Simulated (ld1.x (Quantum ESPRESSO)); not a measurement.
# A TM potential for gold, from input to tests, part 2 of 2

Do these settings give a usable potential? It is generated, then checked for transferability, scattering, ghosts and hardness.

ld1.x (Quantum ESPRESSO) 7.5; PBE, scalar-relativistic. Earlier steps stand in the parts before.

### 3 Testing the new file in other configurations

Contents of Au.test.in:

```
 &input
   title='Au', zed=79., rel=1, dft='PBE', iswitch=2,
   config='[Xe] 4f14 5d10 6s0 6p0'
 /
 &test
   file_pseudo='Au.UPF', nconf=8,
   configts(1)='5d10 6s0 6p0',
   configts(2)='5d10 6s1 6p0',
   configts(3)='5d9 6s0 6p0',
   configts(4)='5d8 6s0 6p0',
   configts(5)='5d10 6s0.5 6p0',
   configts(6)='5d9 6s1 6p1',
   configts(7)='5d7 6s0 6p0',
   configts(8)='5d9 6s1 6p0'
 /
```

On the command line:

```console
$ ld1.x < Au.test.in > Au.test.out
```

Au.test.out, the pseudopotential blocks, each with the warnings that came before it:

```text
     ---------------------- Testing the pseudopotential ----------------------

     Au
     scalar relativistic calculation

     atomic number is 79.00   valence charge is 11.00
     dft =PBE   lsd =0 sic =0 latt =0  beta=0.20 tr2=1.0E-14
     mesh =1279 r(mesh) = 100.03820 xmin = -7.00 dx = 0.01250

     n l     nl             e AE (Ry)        e PS (Ry)    De AE-PS (Ry)
     3 2     5D   1(10.00)       -1.12658       -1.12659        0.00000
     1 0     6S   1( 0.00)       -0.97100       -0.97100        0.00000
     2 1     6P   1( 0.00)       -0.49333       -0.49333       -0.00000

     eps = 2.5E-16  iter = 11

     Etot =  -38023.059216 Ry,  -19011.529608 Ha, -517330.075284 eV
     Etotps =   -91.827289 Ry,     -45.913644 Ha,   -1249.373912 eV

     Ekin =      50.273747 Ry,      25.136874 Ha,     684.009177 eV
     Encl =    -160.316752 Ry,     -80.158376 Ha,   -2181.220534 eV
     Ehrt =      57.557887 Ry,      28.778943 Ha,     783.114943 eV
     Ecxc =     -39.342171 Ry,     -19.671085 Ha,    -535.277499 eV
     (Ecc =     -24.630128 Ry,     -12.315064 Ha,    -335.109964 eV)

     ---------------------- End of pseudopotential test ----------------------

     ---------------------- Testing the pseudopotential ----------------------

     Au
     scalar relativistic calculation

     atomic number is 79.00   valence charge is 11.00
     dft =PBE   lsd =0 sic =0 latt =0  beta=0.20 tr2=1.0E-14
     mesh =1279 r(mesh) = 100.03820 xmin = -7.00 dx = 0.01250

     n l     nl             e AE (Ry)        e PS (Ry)    De AE-PS (Ry)
     3 2     5D   1(10.00)       -0.50544       -0.50674        0.00130
     1 0     6S   1( 1.00)       -0.42349       -0.42180       -0.00170
     2 1     6P   1( 0.00)       -0.05661       -0.05576       -0.00085

     eps = 8.9E-16  iter = 10

     Etot =  -38023.750736 Ry,  -19011.875368 Ha, -517339.483893 eV
     Etotps =   -92.518091 Ry,     -46.259046 Ha,   -1258.772755 eV
     dEtot_ae =      -0.691520 Ry
     dEtot_ps =      -0.690802 Ry,   Delta E=      -0.000718 Ry

     Ekin =      49.402088 Ry,      24.701044 Ha,     672.149643 eV
     Encl =    -166.931388 Ry,     -83.465694 Ha,   -2271.217236 eV
     Ehrt =      64.175194 Ry,      32.087597 Ha,     873.147992 eV
     Ecxc =     -39.718436 Ry,     -19.859218 Ha,    -540.396849 eV
     (Ecc =     -24.630128 Ry,     -12.315064 Ha,    -335.109964 eV)
     Epseu=       0.554451 Ry,       0.277226 Ha,       7.543696 eV

     ---------------------- End of pseudopotential test ----------------------

     Warning: n=2, l=1 expected 0 nodes, found 1
     ---------------------- Testing the pseudopotential ----------------------

     Au
     scalar relativistic calculation

     atomic number is 79.00   valence charge is 11.00
     dft =PBE   lsd =0 sic =0 latt =0  beta=0.20 tr2=1.0E-14
     mesh =1279 r(mesh) = 100.03820 xmin = -7.00 dx = 0.01250

     n l     nl             e AE (Ry)        e PS (Ry)    De AE-PS (Ry)
     3 2     5D   1( 9.00)       -2.00902       -2.01487        0.00585  !
     1 0     6S   1( 0.00)       -1.67262       -1.67205       -0.00057
     2 1     6P   1( 0.00)       -1.07406       -1.07406        0.00000

     eps = 6.2E-17  iter = 10

     Etot =  -38021.500442 Ry,  -19010.750221 Ha, -517308.867094 eV
     Etotps =   -90.265876 Ry,     -45.132938 Ha,   -1228.129802 eV
     dEtot_ae =       1.558773 Ry
     dEtot_ps =       1.561413 Ry,   Delta E=      -0.002640 Ry

     Ekin =      48.545505 Ry,      24.272752 Ha,     660.495242 eV
     Encl =    -149.305055 Ry,     -74.652527 Ha,   -2031.398760 eV
     Ehrt =      48.912039 Ry,      24.456020 Ha,     665.482193 eV
     Ecxc =     -38.418364 Ry,     -19.209182 Ha,    -522.708477 eV
     (Ecc =     -24.630128 Ry,     -12.315064 Ha,    -335.109964 eV)

     ---------------------- End of pseudopotential test ----------------------

     ---------------------- Testing the pseudopotential ----------------------

     Au
     scalar relativistic calculation

     atomic number is 79.00   valence charge is 11.00
     dft =PBE   lsd =0 sic =0 latt =0  beta=0.20 tr2=1.0E-14
     mesh =1279 r(mesh) = 100.03820 xmin = -7.00 dx = 0.01250

     n l     nl             e AE (Ry)        e PS (Ry)    De AE-PS (Ry)
     3 2     5D   1( 8.00)       -2.98610       -3.00474        0.01864  !
     1 0     6S   1( 0.00)       -2.44533       -2.44583        0.00050
     2 1     6P   1( 0.00)       -1.73688       -1.73688        0.00000

     eps = 4.1E-15  iter =  7

     Etot =  -38019.010518 Ry,  -19009.505259 Ha, -517274.989951 eV
     Etotps =   -87.763788 Ry,     -43.881894 Ha,   -1194.087168 eV
     dEtot_ae =       4.048697 Ry
     dEtot_ps =       4.063501 Ry,   Delta E=      -0.014803 Ry

     Ekin =      46.066517 Ry,      23.033258 Ha,     626.766892 eV
     Encl =    -136.787934 Ry,     -68.393967 Ha,   -1861.094654 eV
     Ehrt =      40.279816 Ry,      20.139908 Ha,     548.034822 eV
     Ecxc =     -37.322187 Ry,     -18.661094 Ha,    -507.794228 eV
     (Ecc =     -24.630128 Ry,     -12.315064 Ha,    -335.109964 eV)

     ---------------------- End of pseudopotential test ----------------------

     ---------------------- Testing the pseudopotential ----------------------

     Au
     scalar relativistic calculation

     atomic number is 79.00   valence charge is 11.00
     dft =PBE   lsd =0 sic =0 latt =0  beta=0.20 tr2=1.0E-14
     mesh =1279 r(mesh) = 100.03820 xmin = -7.00 dx = 0.01250

     n l     nl             e AE (Ry)        e PS (Ry)    De AE-PS (Ry)
     3 2     5D   1(10.00)       -0.80563       -0.80621        0.00058
     1 0     6S   1( 0.50)       -0.68907       -0.68802       -0.00105
     2 1     6P   1( 0.00)       -0.26240       -0.26177       -0.00063

     eps = 9.9E-15  iter = 12

     Etot =  -38023.473458 Ry,  -19011.736729 Ha, -517335.711335 eV
     Etotps =   -92.241409 Ry,     -46.120704 Ha,   -1255.008302 eV
     dEtot_ae =      -0.414242 Ry
     dEtot_ps =      -0.414120 Ry,   Delta E=      -0.000122 Ry

     Ekin =      49.826855 Ry,      24.913428 Ha,     677.928899 eV
     Encl =    -163.746245 Ry,     -81.873122 Ha,   -2227.881156 eV
     Ehrt =      60.908430 Ry,      30.454215 Ha,     828.701401 eV
     Ecxc =     -39.537215 Ry,     -19.768608 Ha,    -537.931219 eV
     (Ecc =     -24.630128 Ry,     -12.315064 Ha,    -335.109964 eV)
     Epseu=       0.306767 Ry,       0.153383 Ha,       4.173773 eV

     ---------------------- End of pseudopotential test ----------------------

     ---------------------- Testing the pseudopotential ----------------------

     Au
     scalar relativistic calculation

     atomic number is 79.00   valence charge is 11.00
     dft =PBE   lsd =0 sic =0 latt =0  beta=0.20 tr2=1.0E-14
     mesh =1279 r(mesh) = 100.03820 xmin = -7.00 dx = 0.01250

     n l     nl             e AE (Ry)        e PS (Ry)    De AE-PS (Ry)
     3 2     5D   1( 9.00)       -0.80785       -0.81824        0.01040  !
     1 0     6S   1( 1.00)       -0.59863       -0.59691       -0.00172
     2 1     6P   1( 1.00)       -0.15364       -0.15237       -0.00127

     eps = 5.1E-15  iter = 10

     Etot =  -38023.199732 Ry,  -19011.599866 Ha, -517331.987110 eV
     Etotps =   -91.961369 Ry,     -45.980685 Ha,   -1251.198168 eV
     dEtot_ae =      -0.140517 Ry
     dEtot_ps =      -0.134080 Ry,   Delta E=      -0.006436 Ry

     Ekin =      47.792268 Ry,      23.896134 Ha,     650.246928 eV
     Encl =    -162.331455 Ry,     -81.165728 Ha,   -2208.631966 eV
     Ehrt =      60.887568 Ry,      30.443784 Ha,     828.417571 eV
     Ecxc =     -39.159705 Ry,     -19.579853 Ha,    -532.794933 eV
     (Ecc =     -24.630128 Ry,     -12.315064 Ha,    -335.109964 eV)
     Epseu=       0.849955 Ry,       0.424978 Ha,      11.564233 eV

     ---------------------- End of pseudopotential test ----------------------

     Warning: n=1, l=0 expected 0 nodes, found 1
     ---------------------- Testing the pseudopotential ----------------------

     Au
     scalar relativistic calculation

     atomic number is 79.00   valence charge is 11.00
     dft =PBE   lsd =0 sic =0 latt =0  beta=0.20 tr2=1.0E-14
     mesh =1279 r(mesh) = 100.03820 xmin = -7.00 dx = 0.01250

     n l     nl             e AE (Ry)        e PS (Ry)    De AE-PS (Ry)
     3 2     5D   1( 7.00)       -4.04126       -4.08090        0.03964  !
     1 0     6S   1( 0.00)       -3.27766       -3.27766        0.00000
     2 1     6P   1( 0.00)       -2.46625       -2.46625        0.00000

     eps = 5.2E-15  iter =  7

     Etot =  -38015.503773 Ry,  -19007.751887 Ha, -517227.278257 eV
     Etotps =   -84.227664 Ry,     -42.113832 Ha,   -1145.975744 eV
     dEtot_ae =       7.555442 Ry
     dEtot_ps =       7.599625 Ry,   Delta E=      -0.044183 Ry

     Ekin =      42.840712 Ry,      21.420356 Ha,     582.877577 eV
     Encl =    -122.979946 Ry,     -61.489973 Ha,   -1673.227409 eV
     Ehrt =      31.990498 Ry,      15.995249 Ha,     435.252905 eV
     Ecxc =     -36.078928 Ry,     -18.039464 Ha,    -490.878817 eV
     (Ecc =     -24.630128 Ry,     -12.315064 Ha,    -335.109964 eV)

     ---------------------- End of pseudopotential test ----------------------

     ---------------------- Testing the pseudopotential ----------------------

     Au
     scalar relativistic calculation

     atomic number is 79.00   valence charge is 11.00
     dft =PBE   lsd =0 sic =0 latt =0  beta=0.20 tr2=1.0E-14
     mesh =1279 r(mesh) = 100.03820 xmin = -7.00 dx = 0.01250

     n l     nl             e AE (Ry)        e PS (Ry)    De AE-PS (Ry)
     3 2     5D   1( 9.00)       -1.29887       -1.30531        0.00644  !
     1 0     6S   1( 1.00)       -1.05448       -1.05134       -0.00314
     2 1     6P   1( 0.00)       -0.54241       -0.53888       -0.00352

     eps = 6.1E-15  iter =  9

     Etot =  -38022.859664 Ry,  -19011.429832 Ha, -517327.360245 eV
     Etotps =   -91.623558 Ry,     -45.811779 Ha,   -1246.602019 eV
     dEtot_ae =       0.199552 Ry
     dEtot_ps =       0.203730 Ry,   Delta E=      -0.004179 Ry

     Ekin =      47.831365 Ry,      23.915682 Ha,     650.778871 eV
     Encl =    -157.066134 Ry,     -78.533067 Ha,   -2136.993624 eV
     Ehrt =      55.773546 Ry,      27.886773 Ha,     758.837749 eV
     Ecxc =     -38.897106 Ry,     -19.448553 Ha,    -529.222091 eV
     (Ecc =     -24.630128 Ry,     -12.315064 Ha,    -335.109964 eV)
     Epseu=       0.734772 Ry,       0.367386 Ha,       9.997076 eV

     ---------------------- End of pseudopotential test ----------------------
```

Excitation and ionisation energies from 5d10 6s0 6p0, with the error of the potential. A star marks tests that logged a warning.

| valence configuration | charge | ΔE all-electron (eV) | error AE − PS (meV) |
| --- | --- | --- | --- |
| 5d10 6s1 6p0 | 0 | -9.409 | -9.8 |
| 5d9 6s0 6p0 * | +2 | 21.208 | -36 |
| 5d8 6s0 6p0 | +3 | 55.085 | -201 |
| 5d10 6s0.5 6p0 | +0.5 | -5.636 | -1.7 |
| 5d9 6s1 6p1 | 0 | -1.912 | -88 |
| 5d7 6s0 6p0 * | +4 | 102.797 | -601 |
| 5d9 6s1 6p0 | +1 | 2.715 | -57 |

### 4 Scattering by logarithmic derivatives

Taken from the files of the generation run. The phase is arctan(r·u′/u) with u = r·R, unwrapped, with energies in Ry. A pole is an energy at which the radial function vanishes at the test radius. The pseudo phase is shifted by a multiple of π to meet the all-electron one at the reference energy. Levels narrower than the energy grid can be missing from the poles. The last column is the largest difference on the grid between −1 and +1 Ry.

| channel | radius (bohr) | reference (Ry) | poles AE | poles PS | window around the reference with phases within 0.05 rad (Ry) | largest difference near zero (rad) |
| --- | --- | --- | --- | --- | --- | --- |
| s | 2.58 | -0.97 | 1.00 | 0.94 | below 2.7 | 0.007 |
| p | 2.58 | -0.49 | 2.77 | -1.25, 2.78 | -1.1 to 4.9 | 0.023 |
| d | 2.58 | -1.13 | -0.78 | -0.78 | the whole range | 0.002 |

Phases (rad) along the scan:

| E (Ry) | p AE | p PS | d AE | d PS |
| --- | --- | --- | --- | --- |
| -3.00 | 1.309 | 4.435 | 1.311 | 1.311 |
| -2.52 | 1.274 | 4.398 | 1.269 | 1.268 |
| -2.04 | 1.224 | 4.342 | 1.185 | 1.185 |
| -1.56 | 1.145 | 4.241 | 0.873 | 0.873 |
| -1.08 | 1.003 | 1.044 | -1.249 | -1.249 |
| -0.60 | 0.689 | 0.690 | -1.649 | -1.649 |
| -0.12 | -0.084 | -0.071 | -1.767 | -1.767 |
| 0.36 | -0.895 | -0.872 | -1.859 | -1.860 |
| 0.84 | -1.234 | -1.217 | -1.978 | -1.980 |
| 1.32 | -1.385 | -1.374 | -2.186 | -2.193 |
| 1.80 | -1.471 | -1.463 | -2.679 | -2.701 |
| 2.28 | -1.528 | -1.523 | -3.614 | -3.646 |
| 2.76 | -1.570 | -1.569 | -4.181 | -4.197 |
| 3.24 | -1.606 | -1.608 | -4.410 | -4.419 |
| 3.72 | -1.639 | -1.647 | -4.524 | -4.531 |
| 4.20 | -1.672 | -1.689 | -4.594 | -4.599 |
| 4.68 | -1.710 | -1.743 | -4.642 | -4.647 |

### 5 Plane-wave convergence, by spherical Bessel functions

A separate test, outside the generator: the pseudo-atom's Hamiltonian at the reference potential is diagonalised in spherical Bessel functions j_l(qr) that vanish at 20 bohr, with q² up to the cutoff.

All-electron valence levels (Ry): 6s -0.9710, 6p -0.4933, 5d -1.1266. The lowest levels of each channel (Ry) by cutoff; the last column sums, over occupied levels, occupation times the distance from the level at 400 Ry. A positive value at high cutoff is not a bound level.

| cutoff (Ry) | s #1 | s #2 | p #1 | p #2 | d #1 | f #1 | Σ f·Δε (mRy) |
| --- | --- | --- | --- | --- | --- | --- | --- |
| 8 | -1.7064 | -0.9619 | -0.4923 | -0.1404 | -0.4409 | -0.0482 | 6857.2 |
| 12 | -3.5777 | -0.9642 | -0.4934 | -0.1404 | -0.6613 | -0.0482 | 4652.8 |
| 21 | -5.1183 | -0.9704 | -0.9272 | -0.4932 | -1.0013 | -0.0482 | 1252.6 |
| 30 | -5.2946 | -0.9708 | -1.2268 | -0.4933 | -1.1003 | -0.0483 | 262.8 |
| 45 | -5.3058 | -0.9710 | -1.2599 | -0.4933 | -1.1260 | -0.0483 | 5.4 |
| 55 | -5.3072 | -0.9710 | -1.2602 | -0.4933 | -1.1263 | -0.0483 | 3.2 |
| 80 | -5.3082 | -0.9710 | -1.2613 | -0.4933 | -1.1265 | -0.0483 | 0.4 |
| 100 | -5.3082 | -0.9710 | -1.2614 | -0.4933 | -1.1266 | -0.0483 | 0.0 |
| 400 | -5.3082 | -0.9710 | -1.2614 | -0.4933 | -1.1266 | -0.0483 | 0.0 |

The sum stays within 10 mRy from 45 Ry and within 1 mRy from 80 Ry. The sum leaves out empty levels, which can need more. Ghost test: ghost states, bound below the all-electron valence or empty levels of the same l: s at -72.2 eV, p at -17.2 eV.

### 6 What came out

What follows sums up all 2 parts.

```
                                                quantity                                                      value
               cutoffs for 10 and 1 mRy, occupied levels                                            45 Ry and 80 Ry
                                            bound ghosts                             s at -72.22 eV, p at -17.16 eV
                            largest test error (AE − PS)  -601 meV, for 5d7 6s0 6p0 (one of 2 tests with a warning)
largest phase difference near zero energy, channels read                                                  0.023 rad
```

**Reading.** It has a bound ghost (s, p), a state that the atom doesn't have, and that rules the file out. By total energies transferability is poor: the largest error is 601 meV on 102.8 eV, for 5d7 6s0 6p0. That test lies far up in energy; among those under 40 eV, nearer to bonding, the largest error is 88 meV. By its cutoff, 45 Ry for the looser tolerance, it is of middling hardness. Near zero energy the phases of the channels with partial waves agree within 0.023 rad. The pseudo curves have a pole with no partner nearby in the atom's: p at -1.25 Ry. These are tests on the free atom; a crystal test is still owed.

Timing: the run behind this took 1.9 s of wall time on one thread (processor not recorded).
